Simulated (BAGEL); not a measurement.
# One shape, several levels: doublet [BNH2F2]+

Wanted: a comparison of 5 runs (UHF/3-21G, ROHF/6-31G*, UHF/6-31G*, ROHF/6-311+G**, UHF/6-311+G**) of doublet [BNH2F2]+. 

The results are computed with BAGEL 1.2.2.

### Step 1. The system as given

The species is [BNH2F2]+ (6 atoms), meant as a doublet with charge +1. SMILES of the parent species: `NB(F)F`. Geometry: relaxed at PBE0-D4/def2-TZVP. That shape belongs to the parent species and isn't relaxed for this state.

Bond lengths: N1–B2 1.392 Å, B2–F3 1.330 Å, B2–F4 1.330 Å, N1–H5 1.003 Å, N1–H6 1.003 Å. Angles: N1–B2–F3 121.2°, N1–B2–F4 121.2°, F3–B2–F4 117.6°, B2–N1–H5 122.4°, B2–N1–H6 122.4°, H5–N1–H6 115.2°.

### Step 2. A single-point energy at UHF/3-21G (density fitting with qzvpp-jkfit) (run 1)

The input, input.json:

```json
{ "bagel" : [

{
  "title" : "molecule",
  "basis" : "3-21g",
  "df_basis" : "qzvpp-jkfit",
  "angstrom" : true,
  "geometry" : [
    { "atom" : "N", "xyz" : [      -0.210700,       0.687600,      -0.156800 ] },
    { "atom" : "B", "xyz" : [       0.195300,      -0.614700,       0.121200 ] },
    { "atom" : "F", "xyz" : [      -0.667400,      -1.526100,       0.560300 ] },
    { "atom" : "F", "xyz" : [       1.459700,      -0.991800,      -0.042700 ] },
    { "atom" : "H", "xyz" : [       0.425000,       1.389500,      -0.488700 ] },
    { "atom" : "H", "xyz" : [      -1.159800,       0.991400,      -0.039400 ] }
  ]
},

{
  "title" : "uhf",
  "charge" : 1,
  "nopen" : 1
},

{
  "title" : "print",
  "file" : "orbitals.molden",
  "orbitals" : true
}

]}
```

Run with:

```
BAGEL_NUM_THREADS=1 BAGEL input.json > input.out
```

The log of the run:

```text
* using 1 threads per process

  ===============================================================
  ===============================================================

  *** Geometry ***

  { "atom" : "N", "xyz" : [     -0.398165,      1.299376,     -0.296309 ] },
  { "atom" : "B", "xyz" : [      0.369064,     -1.161615,      0.229035 ] },
  { "atom" : "F", "xyz" : [     -1.261203,     -2.883911,      1.058814 ] },
  { "atom" : "F", "xyz" : [      2.758433,     -1.874230,     -0.080691 ] },
  { "atom" : "H", "xyz" : [      0.803134,      2.625774,     -0.923509 ] },
  { "atom" : "H", "xyz" : [     -2.191704,      1.873474,     -0.074455 ] },

  Number of auxiliary basis functions:      342

  Since a DF basis is specified, we compute 2- and 3-index integrals:
    o Being stored without compression. Storage requirement is 0.004 GB

  Number of basis functions:       40
  Number of electrons      :       32

    * METHOD: MOLECULE                             0.06

  *** Open-shell HF ***

  === Nuclear Repulsion ===
   112.8074308296

      * DIIS with orbital gradients will be used.

  === UHF iteration (3-21g) ===
      0       -277.31819091          0.06978689           0.02
      1       -277.44233134          0.04252561           0.02
      2       -277.47143344          0.02487902           0.02
[... 11 lines of this table left out ...]
     14       -277.48649342          0.00000001           0.02
    * SCF iteration converged.

    * S^2 (UHF) is 0.7571

    * Permanent dipole moment:
           (    0.934553,    -2.997952,     0.640036) a.u.

    * METHOD: UHF                                  0.33

    * METHOD: PRINT                                0.00

  ===============================================================
```

Wall time 0.52 s (1 thread of Arm Neoverse V2, shared host).

### Step 3. The energy at ROHF/6-31G(d) (density fitting with qzvpp-jkfit, spherical functions) (run 2)

The input, hf.json:

```json
{ "bagel": [

{
  "title": "molecule",
  "basis": "6-31gs.json",
  "df_basis": "qzvpp-jkfit",
  "angstrom": true,
  "geometry": [
    { "atom": "N", "xyz": [      -0.210700,       0.687600,      -0.156800 ] },
    { "atom": "B", "xyz": [       0.195300,      -0.614700,       0.121200 ] },
    { "atom": "F", "xyz": [      -0.667400,      -1.526100,       0.560300 ] },
    { "atom": "F", "xyz": [       1.459700,      -0.991800,      -0.042700 ] },
    { "atom": "H", "xyz": [       0.425000,       1.389500,      -0.488700 ] },
    { "atom": "H", "xyz": [      -1.159800,       0.991400,      -0.039400 ] }
  ]
},

{
  "title": "rohf",
  "charge": 1,
  "nopen": 1
},

{
  "title": "print",
  "file": "orbitals.molden",
  "orbitals": true
}

]}
```

The basis set 6-31G* is read from a file made from the Basis Set Exchange's data (not shown).

Run with:

```
BAGEL_NUM_THREADS=1 BAGEL hf.json > hf.out
```

The log of the run:

```text
* using 1 threads per process

  ===============================================================
  ===============================================================

  *** Geometry ***

  { "atom" : "N", "xyz" : [     -0.398165,      1.299376,     -0.296309 ] },
  { "atom" : "B", "xyz" : [      0.369064,     -1.161615,      0.229035 ] },
  { "atom" : "F", "xyz" : [     -1.261203,     -2.883911,      1.058814 ] },
  { "atom" : "F", "xyz" : [      2.758433,     -1.874230,     -0.080691 ] },
  { "atom" : "H", "xyz" : [      0.803134,      2.625774,     -0.923509 ] },
  { "atom" : "H", "xyz" : [     -2.191704,      1.873474,     -0.074455 ] },

  Number of auxiliary basis functions:      342

  Since a DF basis is specified, we compute 2- and 3-index integrals:
    o Being stored without compression. Storage requirement is 0.010 GB

  Number of basis functions:       60
  Number of electrons      :       32

    * METHOD: MOLECULE                             0.08

  *** Open-shell HF ***

  === Nuclear Repulsion ===
   112.8074308296

      * DIIS with orbital gradients will be used.

  === ROHF iteration (6-31gs.json) ===
      0       -278.78369871          0.05515668           0.03
      1       -278.91554576          0.03417582           0.03
      2       -278.95315296          0.02075183           0.03
[... 9 lines of this table left out ...]
     12       -278.97659861          0.00000000           0.03
    * SCF iteration converged.

    * S^2 (ROHF) is 0.7500

    * Permanent dipole moment:
           (    0.889609,    -2.853728,     0.609248) a.u.

    * METHOD: ROHF                                 0.48

    * METHOD: PRINT                                0.01

  ===============================================================
```

Wall time 0.7 s (1 thread of Arm Neoverse V2, shared host).

Runs 3 to 4 aren't shown in full; the table further down has their settings and results.

### Step 4. A single-point energy at UHF/6-311+G(d,p) (density fitting with qzvpp-jkfit) (run 5)

The input, input.json:

```json
{ "bagel": [

{
  "title": "molecule",
  "basis": "6-311+gss.json",
  "df_basis": "qzvpp-jkfit",
  "angstrom": true,
  "geometry": [
    { "atom": "N", "xyz": [      -0.210700,       0.687600,      -0.156800 ] },
    { "atom": "B", "xyz": [       0.195300,      -0.614700,       0.121200 ] },
    { "atom": "F", "xyz": [      -0.667400,      -1.526100,       0.560300 ] },
    { "atom": "F", "xyz": [       1.459700,      -0.991800,      -0.042700 ] },
    { "atom": "H", "xyz": [       0.425000,       1.389500,      -0.488700 ] },
    { "atom": "H", "xyz": [      -1.159800,       0.991400,      -0.039400 ] }
  ]
},

{ "title": "uhf", "charge": 1, "nopen": 1 },

{ "title": "print", "file": "orbitals.molden", "orbitals": true }

]}
```

The basis set 6-311+G** is read from a file made from the Basis Set Exchange's data (not shown).

Run with:

```
BAGEL_NUM_THREADS=1 BAGEL input.json > input.out
```

The log of the run:

```text
* using 1 threads per process

  ===============================================================
  ===============================================================

  *** Geometry ***

  { "atom" : "N", "xyz" : [     -0.398165,      1.299376,     -0.296309 ] },
  { "atom" : "B", "xyz" : [      0.369064,     -1.161615,      0.229035 ] },
  { "atom" : "F", "xyz" : [     -1.261203,     -2.883911,      1.058814 ] },
  { "atom" : "F", "xyz" : [      2.758433,     -1.874230,     -0.080691 ] },
  { "atom" : "H", "xyz" : [      0.803134,      2.625774,     -0.923509 ] },
  { "atom" : "H", "xyz" : [     -2.191704,      1.873474,     -0.074455 ] },

  Number of auxiliary basis functions:      342

  Since a DF basis is specified, we compute 2- and 3-index integrals:
    o Being stored without compression. Storage requirement is 0.027 GB

  Number of basis functions:      100
  Number of electrons      :       32

    * METHOD: MOLECULE                             0.11

  *** Open-shell HF ***

  === Nuclear Repulsion ===
   112.8074308296

      * DIIS with orbital gradients will be used.

  === UHF iteration (6-311+gss.json) ===
      0       -278.75576533          0.06392435           0.06
      1       -278.95167446          0.04405917           0.06
      2       -279.01708082          0.02809563           0.06
[... 11 lines of this table left out ...]
     14       -279.06345639          0.00000001           0.06
    * SCF iteration converged.

    * S^2 (UHF) is 0.7582

    * Permanent dipole moment:
           (    0.900788,    -2.889572,     0.616906) a.u.

    * METHOD: UHF                                  1.03

    * METHOD: PRINT                                0.02

  ===============================================================
```

It took 1.3 s on 1 thread of Arm Neoverse V2, shared host; peak memory 0.097 GiB.

### Step 5. The series

| run | level | energy (Eh) | ⟨S²⟩ | wall time |
| --- | --- | --- | --- | --- |
| 1 | UHF/3-21G (density fitting with qzvpp-jkfit) | -277.486493 | 0.757 | 0.52 s |
| 2 | ROHF/6-31G* (density fitting with qzvpp-jkfit, spherical functions) | -278.976599 | 0.750 | 0.7 s |
| 3 | UHF/6-31G* (density fitting with qzvpp-jkfit, spherical functions) | -278.980927 | 0.758 | 0.72 s |
| 4 | ROHF/6-311+G** (density fitting with qzvpp-jkfit) | -279.059008 | 0.750 | 1.2 s |
| 5 | UHF/6-311+G** (density fitting with qzvpp-jkfit) | -279.063456 | 0.758 | 1.3 s |

### Step 6. Summary of results

| quantity | value |
| --- | --- |
| run 5: total energy | -279.06346 Eh |
| run 5: ⟨S²⟩ | 0.758 |

In words: All runs together took 4.5 s, the longest 1.3 s.
